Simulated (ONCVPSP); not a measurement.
**Pseudopotential generation for Ga: ONCV, PBEsol**

Task: generate the file, and judge it by its errors in other configurations, its logarithmic derivatives, its ghosts and its cutoff.

The numbers are computed with ONCVPSP 4.0.1.1 (patched build) (PBEsol, scalar-relativistic, spin-unpolarised reference atom).

## Step 1: The atom and the settings

Typed settings, in words:

| Quantity | Value |
| --- | --- |
| element | gallium (Ga, Z = 31) |
| type | optimised norm-conserving Vanderbilt (ONCV) |
| frozen core | [Ne] |
| valence charge | 21 |
| reference configuration | 3s2 3p6 3d10 4s2 4p1 |
| partial waves | 3s+4s: rc 1.15 bohr, ncon 4, nbas 9, qcut 11.2 1/bohr, 2 projectors; 3p+4p: rc 1.30 bohr, ncon 4, nbas 8, qcut 13.4 1/bohr, 2 projectors; 3d: rc 0.75 bohr, ncon 5, nbas 10, qcut 23.9 1/bohr, local |
| local potential | the d channel |
| core correction | Teter function, fcfact 5.25, rcfact 1.5 |

The outer shells as boxes (Hund's rule for the drawing; the calculation is spin-unpolarised):

```
[Ne] core
3s [↑↓]
3p [↑↓][↑↓][↑↓]
3d [↑↓][↑↓][↑↓][↑↓][↑↓]
4s [↑↓]
4p [↑ ][  ][  ]
```

An earlier all-electron run gives the scale for the radii.

All-electron outer shells of the reference configuration (PBEsol, scalar-relativistic, ld1.x):

```csv
shell,level (eV),outermost node (bohr),outermost maximum (bohr)
2s,-1261.21,0.07,0.18
2p,-1098.23,–,0.15
3s,-147.78,0.27,0.56
3p,-98.68,0.24,0.56
3d,-19.16,–,0.53
4s,-8.96,0.81,1.90
4p,-2.57,0.87,2.53
```

## Step 2: The generation run

Contents of Ga.dat:

```
# ATOM AND REFERENCE CONFIGURATION
# atsym  z   nc   nv     iexc    psfile
  Ga 31.00    3    5  -116133      upf
#
#   n    l    f
    1    0    2.00
    2    0    2.00
    2    1    6.00
    3    0    2.00
    3    1    6.00
    3    2   10.00
    4    0    2.00
    4    1    1.00
#
# PSEUDOPOTENTIAL AND OPTIMIZATION
# lmax
    2
#
#   l,   rc,      ep,       ncon, nbas, qcut
    0    1.15    0.00    4    9   11.20
    1    1.30    0.00    4    8   13.40
    2    0.75    0.00    5   10   23.90
#
# LOCAL POTENTIAL
# lloc, lpopt,  rc(5),   dvloc0
    2    5    0.75    0.00
#
# VANDERBILT-KLEINMAN-BYLANDER PROJECTORs
# l, nproj, debl
    0    2    2.60
    1    2    3.00
    2    0    3.50
#
# MODEL CORE CHARGE
# icmod, fcfact, rcfact
    3    5.25    1.50
#
# LOG DERIVATIVE ANALYSIS
# epsh1, epsh2, depsh
   -7.00    5.00    0.04
#
# OUTPUT GRID
# rlmax, drl
    6.00    0.01
#
# TEST CONFIGURATIONS
# ncnf
    4
# nvcnf
#   n    l    f
    5
    3    0    2.00
    3    1    6.00
    3    2   10.00
    4    0    2.00
    4    1    0.00
#
    5
    3    0    2.00
    3    1    6.00
    3    2   10.00
    4    0    1.00
    4    1    0.00
#
    5
    3    0    2.00
    3    1    6.00
    3    2   10.00
    4    0    0.00
    4    1    0.00
#
    5
    3    0    2.00
    3    1    5.00
    3    2   10.00
    4    0    2.00
    4    1    1.00
#
```

On the command line:

```
$ oncvpsp.x < Ga.dat > Ga.out
```

Output in Ga.out (without the consistency checks and plot data):

```text
ONCVPSP  (Optimized Norm-Conservinng Vanderbilt PSeudopotential)
scalar-relativistic version 4.0.1.1, modified

#   n    l    f        energy (Ha)
    1    0    2.00    -3.7561965E+02
    2    0    2.00    -4.6348649E+01
    2    1    6.00    -4.0359209E+01
    3    0    2.00    -5.4307204E+00
    3    1    6.00    -3.6264969E+00
    3    2   10.00    -7.0419174E-01
    4    0    2.00    -3.2937413E-01
    4    1    1.00    -9.4479440E-02

Reference configufation results
  iterations    32
  all-electron total energy (Ha)   -1.94245904D+03

Begin loop to  construct optimized pseudo wave functions
and semi-local pseudopoentials for all angular momenta

Calculating optimized projector #   1

 for l=   0

    Fraction of norm inside rc  0.962505
    Optimizing pswf for qcut=  11.19 a_B^-1,  ecut=  62.60 Ha
    Residual kinetic energy error=  8.82D-07 Ha

    Energy error per electron        Cutoff
         Ha          eV             Ha
         0.01000     0.27211       25.24
         0.00100     0.02721       40.25
         0.00010     0.00272       49.21
         0.00001     0.00027       55.91

Calculating optimized projector #   2

 for l=   0

    Fraction of norm inside rc  0.054512
    Optimizing pswf for qcut=  11.19 a_B^-1,  ecut=  62.60 Ha
    Residual kinetic energy error=  1.24D-06 Ha

    Energy error per electron        Cutoff
         Ha          eV             Ha
         0.01000     0.27211       12.10
         0.00100     0.02721       35.60
         0.00010     0.00272       47.41
         0.00001     0.00027       55.85

Calculating optimized projector #   1

 for l=   1

    Fraction of norm inside rc  0.969791
    Optimizing pswf for qcut=  13.40 a_B^-1,  ecut=  89.75 Ha
    Residual kinetic energy error=  4.17D-09 Ha

    Energy error per electron        Cutoff
         Ha          eV             Ha
         0.01000     0.27211       42.13
         0.00100     0.02721       52.80
         0.00010     0.00272       62.12
         0.00001     0.00027       69.80

Calculating optimized projector #   2

 for l=   1

    Fraction of norm inside rc  0.029173
    Optimizing pswf for qcut=  13.40 a_B^-1,  ecut=  89.75 Ha
    Residual kinetic energy error=  2.69D-10 Ha

    Energy error per electron        Cutoff
         Ha          eV             Ha
         0.01000     0.27211       26.40
         0.00100     0.02721       39.44
         0.00010     0.00272       51.13
         0.00001     0.00027       61.22

Calculating optimized projector #   1

 for l=   2

    Fraction of norm inside rc  0.544595
    Optimizing pswf for qcut=  23.90 a_B^-1,  ecut= 285.56 Ha
    Residual kinetic energy error=  1.64D-07 Ha

    Energy error per electron        Cutoff
         Ha          eV             Ha
         0.01000     0.27211      163.73
         0.00100     0.02721      199.62
         0.00010     0.00272      228.63
         0.00001     0.00027      251.69

Construct Vanderbilt / Kleinmman-Bylander projectors

B matrix Hermiticity error, ll=   0
   1   2    7.5828E-04

  Orthonormal projector coefficients  4.4235E+01  3.4054E+00

B matrix Hermiticity error, ll=   1
   1   2    3.1099E-04

  Orthonormal projector coefficients  4.7356E+01  1.1072E+01

Model core correction analysis
  based on d2Exc/dn_idn_j

d2excae - all-electron derivatives

   -4.425383D-02   -4.147870D-02   -3.241820D-02   -2.260987D-03
   -8.957859D-04
   -4.147883D-02   -4.022427D-02   -3.200092D-02   -2.684388D-03
   -1.029348D-03
   -3.241849D-02   -3.200109D-02   -3.043060D-02   -6.147932D-03
   -2.484510D-03
   -2.260935D-03   -2.684272D-03   -6.147153D-03   -3.283828D-02
   -2.472083D-02
   -8.957929D-04   -1.029343D-03   -2.484224D-03   -2.471605D-02
   -2.958694D-02

d2excps - pseudofunction derivatives with no core correction

   -5.061424D-02   -4.257790D-02   -3.679274D-02   -2.875236D-03
   -1.006397D-03
   -4.257836D-02   -4.154866D-02   -3.571709D-02   -2.729286D-03
   -1.071628D-03
   -3.679341D-02   -3.571721D-02   -3.309751D-02   -6.389683D-03
   -2.600415D-03
   -2.875226D-03   -2.729166D-03   -6.388909D-03   -3.288134D-02
   -2.472397D-02
   -1.006419D-03   -1.071622D-03   -2.600132D-03   -2.471919D-02
   -2.958778D-02

rms 2nd derivative error    2.177767E-03

rmatch, rhocmatch    0.3065  138.0242

Teter function model core charge with specified parameters

d2excps - pseudofunction derivatives with core correction

   -3.924857D-02   -3.840195D-02   -3.251672D-02   -2.051107D-03
   -8.527793D-04
   -3.840188D-02   -3.910680D-02   -3.290516D-02   -2.431308D-03
   -9.811933D-04
   -3.251683D-02   -3.290532D-02   -2.990329D-02   -6.093846D-03
   -2.500013D-03
   -2.051037D-03   -2.431183D-03   -6.093065D-03   -3.282202D-02
   -2.471325D-02
   -8.527795D-04   -9.811868D-04   -2.499727D-03   -2.470847D-02
   -2.958454D-02

rms 2nd derivative error    1.376944E-03

Pseudoatom total energy -260.175211

Diagnostic tests using Vanderbilt-Kleinman-Bylander pseudopotentials
  1 or more projectors used as specified by nproj input data

   l    rcore       rmatch      e in        delta e   norm test  slope test

   0   1.1567361   1.1918571  -5.4307204   0.0000077   1.0002596   1.0002325
   0   1.1567361   1.1918571  -0.3293741   0.0000091   1.0000545   1.0000450

   1   1.3037487   1.3433333  -3.6264969   0.0000720   1.0001842   1.0001861
   1   1.3037487   1.3433333  -0.0944794   0.0000076   1.0000827   1.0000448

   2   0.7519339   0.7747642  -0.7041917   0.0000125   1.0000071   1.0000055

 Testing for bound ghosts
   n   l    E NL Schr. Eq   E Basis Diag.   E Cutoff

   1   0       -5.430713       -5.430702    262.19
   2   0       -0.329365       -0.188112    262.19

   2   1       -3.626425       -3.626314    179.30
   3   1       -0.094472        0.086227    179.30

 Testing for highly-localized positive-energy ghosts
       l    <radius>/rc     E Basis Diag.   E Cutoff

       0        0.399542        5.386771    262.19  WARNING - GHOST(+)

Test configuration 0

   n   l     f        eae           eps        diff
   1   0  2.0000 -375.61965393
   2   0  2.0000  -46.34864928
   2   1  6.0000  -40.35920948
   3   0  2.0000   -5.43072042   -5.43071276    7.66D-06
   3   1  6.0000   -3.62649692   -3.62642492    7.20D-05
   3   2 10.0000   -0.70419174   -0.70417928    1.25D-05
   4   0  2.0000   -0.32937413   -0.32936503    9.09D-06
   4   1  1.0000   -0.09447944   -0.09447186    7.58D-06

    Total energies and differences
      AE_ref= -1.94245904D+03  AE_tst= -1.94245904D+03  dif=  0.00D+00
      PS_ref= -2.60175211D+02  PS_tst= -2.60175211D+02  dif= -5.68D-14
      PSP excitation error=  5.68D-14

Test configuration 1

   n   l     f        eae           eps        diff
   1   0  2.0000 -375.92733777
   2   0  2.0000  -46.65355864
   2   1  6.0000  -40.66447422
   3   0  2.0000   -5.73608184   -5.73586777    2.14D-04
   3   1  6.0000   -3.93199529   -3.93184913    1.46D-04
   3   2 10.0000   -1.00907077   -1.00905235    1.84D-05
   4   0  2.0000   -0.60131681   -0.60129466    2.21D-05

    Total energies and differences
      AE_ref= -1.94245904D+03  AE_tst= -1.94225032D+03  dif=  2.09D-01
      PS_ref= -2.60175211D+02  PS_tst= -2.59966468D+02  dif=  2.09D-01
      PSP excitation error= -1.52D-05

Test configuration 2

   n   l     f        eae           eps        diff
   1   0  2.0000 -376.37605627
   2   0  2.0000  -47.09223196
   2   1  6.0000  -41.10399110
   3   0  2.0000   -6.17882276   -6.17840851    4.14D-04
   3   1  6.0000   -4.37474556   -4.37443278    3.13D-04
   3   2 10.0000   -1.44746884   -1.44761030   -1.41D-04
   4   0  1.0000   -0.95668758   -0.95663038    5.72D-05

    Total energies and differences
      AE_ref= -1.94245904D+03  AE_tst= -1.94147356D+03  dif=  9.85D-01
      PS_ref= -2.60175211D+02  PS_tst= -2.59189669D+02  dif=  9.86D-01
      PSP excitation error= -6.02D-05

Test configuration 3

psatom: WARNING lschvkbb convergence error n,l,iter=   3   1   4
ea(ii),et,emin,emax -1.028559E-01 -1.131415E-01 -1.131415E-01 -1.131415E-01
run_config: WARNING for fully non-local PS atom, stg. 1
 WARNING no output for configuration 4

Test configuration 4

   n   l     f        eae           eps        diff
   1   0  2.0000 -376.54248108
   2   0  2.0000  -47.14642705
   2   1  6.0000  -41.17105247
   3   0  2.0000   -6.15185070   -6.15165339    1.97D-04
   3   1  5.0000   -4.33986431   -4.33666183    3.20D-03
   3   2 10.0000   -1.38249222   -1.38313725   -6.45D-04
   4   0  2.0000   -0.71452405   -0.71441922    1.05D-04
   4   1  1.0000   -0.41023072   -0.41010063    1.30D-04

    Total energies and differences
      AE_ref= -1.94245904D+03  AE_tst= -1.93848881D+03  dif=  3.97D+00
      PS_ref= -2.60175211D+02  PS_tst= -2.56205006D+02  dif=  3.97D+00
      PSP excitation error=  2.54D-05
```

It took 5.7 s on 1 thread of Neoverse-N1, shared host.

Partial waves on a coarse radial grid (AE all-electron, PS pseudo):

| r (bohr) | 3s AE | 3s PS | 3p AE | 3p PS |
| --- | --- | --- | --- | --- |
| 0.065 | -0.0313 | 0.2202 | -0.5110 | 0.0476 |
| 0.130 | -0.7056 | 0.4345 | -0.6763 | 0.1813 |
| 0.195 | -0.5867 | 0.6369 | -0.3454 | 0.3785 |
| 0.260 | -0.0593 | 0.8209 | 0.1598 | 0.6078 |
| 0.325 | 0.5105 | 0.9796 | 0.6278 | 0.8357 |
| 0.390 | 0.9545 | 1.1063 | 0.9749 | 1.0330 |
| 0.455 | 1.2325 | 1.1952 | 1.1893 | 1.1791 |
| 0.520 | 1.3623 | 1.2427 | 1.2905 | 1.2641 |
| 0.585 | 1.3804 | 1.2482 | 1.3065 | 1.2878 |
| 0.650 | 1.3245 | 1.2147 | 1.2650 | 1.2589 |
| 0.715 | 1.2248 | 1.1483 | 1.1877 | 1.1908 |
| 0.780 | 1.1031 | 1.0574 | 1.0909 | 1.0977 |
| 0.845 | 0.9745 | 0.9512 | 0.9858 | 0.9923 |
| 0.910 | 0.8482 | 0.8385 | 0.8800 | 0.8844 |
| 0.975 | 0.7300 | 0.7269 | 0.7780 | 0.7803 |
| 1.040 | 0.6226 | 0.6219 | 0.6826 | 0.6835 |
| 1.105 | 0.5271 | 0.5270 | 0.5954 | 0.5956 |
| 1.170 | 0.4437 | 0.4436 | 0.5167 | 0.5167 |
| 1.235 | 0.3716 | 0.3715 | 0.4466 | 0.4465 |
| 1.300 | 0.3100 | 0.3099 | 0.3848 | 0.3847 |
| 1.365 | 0.2577 | 0.2576 | 0.3306 | 0.3305 |
| 1.430 | 0.2136 | 0.2135 | 0.2833 | 0.2833 |
| 1.495 | 0.1766 | 0.1765 | 0.2423 | 0.2423 |
| 1.560 | 0.1458 | 0.1457 | 0.2069 | 0.2069 |
| 1.625 | 0.1200 | 0.1200 | 0.1764 | 0.1764 |
| 1.690 | 0.0987 | 0.0986 | 0.1502 | 0.1502 |

Densities times 4π (e/bohr³); a dash where the program caps the true core:

| r (bohr) | pseudo valence | true core | model core |
| --- | --- | --- | --- |
| 0.065 | 28.89 | – | 680 |
| 0.195 | 83.41 | – | 406.1 |
| 0.325 | 136.6 | 98.31 | 136.7 |
| 0.455 | 113.9 | 8.034 | 22.02 |
| 0.585 | 73.39 | 0.6088 | 0.9796 |
| 0.715 | 42.11 | 0.0454 | 0.005788 |
| 0.845 | 22.48 | 0.003407 | 0.004481 |
| 0.975 | 11.82 | 0.0002596 | 0.0005426 |
| 1.105 | 6.401 | 2.016e-05 | 9.549e-05 |
| 1.235 | 3.668 | 1.614e-06 | 7.183e-05 |
| 1.365 | 2.254 | 1e-07 | 1.494e-06 |
| 1.495 | 1.484 | 0 | 0 |
| 1.625 | 1.04 | 0 | 0 |

## Step 3: Transferability, from the output's test configurations

1 test gave no usable energy difference (3s2 3p6 3d10 4s0 4p0).

Excitation and ionisation energies from 3s2 3p6 3d10 4s2 4p1, with the error of the potential.

```tsv
valence configuration	charge	ΔE all-electron (eV)	error AE − PS (meV)
3s2 3p6 3d10 4s2 4p0	+1	5.680	-0.4
3s2 3p6 3d10 4s1 4p0	+2	26.816	-1.6
3s2 3p5 3d10 4s2 4p1	+1	108.035	+0.7
```

## Step 4: Logarithmic derivatives

Taken from the files of the generation run. The phase is arctan(r·R′/R) of the radial function R, unwrapped, with energies in Ha. A pole is an energy at which the radial function vanishes at the test radius. The pseudo phase is shifted by a multiple of π to meet the all-electron one at the reference energy. Levels narrower than the energy grid can be missing from the poles. The last column is the largest difference on the grid between −0.5 and +0.5 Ha.

| channel | radius (bohr) | reference (Ha) | poles AE | poles PS | window around the reference with phases within 0.05 rad (Ha) | largest difference near zero (rad) |
| --- | --- | --- | --- | --- | --- | --- |
| s | 1.17 | -0.33 | -4.83 | -4.83 | below 4.7 | 0.000 |
| p | 1.32 | -0.09 | -3.27 | -3.27 | the whole range | 0.000 |
| d | 0.76 | -0.70 | 4.16 | 4.32 | the whole range | 0.001 |

Phases (rad) along the scan:

| E (Ha) | d AE | d PS | s AE | s PS |
| --- | --- | --- | --- | --- |
| -6.96 | 0.892 | 0.898 | 0.859 | 0.859 |
| -6.32 | 0.816 | 0.822 | 0.147 | 0.146 |
| -5.68 | 0.717 | 0.724 | -1.126 | -1.126 |
| -5.04 | 0.586 | 0.594 | -1.511 | -1.511 |
| -4.40 | 0.413 | 0.421 | -1.657 | -1.657 |
| -3.76 | 0.185 | 0.193 | -1.743 | -1.743 |
| -3.12 | -0.092 | -0.086 | -1.809 | -1.810 |
| -2.48 | -0.390 | -0.386 | -1.873 | -1.873 |
| -1.84 | -0.662 | -0.660 | -1.941 | -1.941 |
| -1.20 | -0.882 | -0.882 | -2.023 | -2.023 |
| -0.56 | -1.050 | -1.050 | -2.133 | -2.133 |
| 0.08 | -1.177 | -1.177 | -2.290 | -2.290 |
| 0.72 | -1.276 | -1.274 | -2.531 | -2.531 |
| 1.36 | -1.353 | -1.351 | -2.897 | -2.900 |
| 2.00 | -1.417 | -1.413 | -3.359 | -3.366 |
| 2.64 | -1.470 | -1.465 | -3.766 | -3.778 |
| 3.28 | -1.516 | -1.510 | -4.043 | -4.058 |
| 3.92 | -1.556 | -1.549 | -4.219 | -4.242 |
| 4.56 | -1.593 | -1.584 | -4.336 | -4.376 |

## Step 5: Plane-wave cutoff and ghosts

Read off the output, the cutoffs (Ha) at which the residual kinetic energy of the hardest occupied pseudo-wave falls to 1 and 0.1 mHa per electron: 200 Ha and 229 Ha.

The program's own ghost test: no bound ghost flagged; GHOST(+) flagged for s at 146.6 eV.

Cutoff (Ha) at which the first wave of each channel reaches a given error (Ha per electron):

```
  error     s     p      d
1.0e-02  25.2  42.1  163.7
3.2e-03  34.2  47.5  182.6
1.0e-03  40.3  52.8  199.6
3.2e-04  45.2  57.4  214.9
1.0e-04  49.2  62.1  228.6
3.2e-05  52.7  66.0  240.9
1.0e-05  55.9  69.8  251.7
```

## Step 6: Outcome

| quantity | value |
| --- | --- |
| cutoffs for 1 and 0.1 mHa per electron, occupied waves | 200 Ha and 229 Ha |
| bound ghosts | none found |
| GHOST(+) flags | s at 147 eV |
| largest test error (AE − PS) | -1.6 meV, for 3s2 3p6 3d10 4s1 4p0 (1 test unsolved) |
| largest phase difference near zero energy, channels read | 0.001 rad |
| rms error of d²Exc/dn², without and with the model core | 2.18 and 1.38 mHa |

**Reading.** By total energies transferability is very good where solved: the largest error is 1.6 meV on 26.8 eV, for 3s2 3p6 3d10 4s1 4p0. Of the tests 1 gave no usable energy difference, which is a warning in itself. The potential is very hard: the looser tolerance needs 200 Ha. At the looser tolerance the 3d wave is the slowest; 3p needs 53 Ha. The program's ghost test flags no bound state. Near zero energy the phases of the channels with partial waves agree within 0.001 rad. The program also flags highly localised states, GHOST(+) (s).
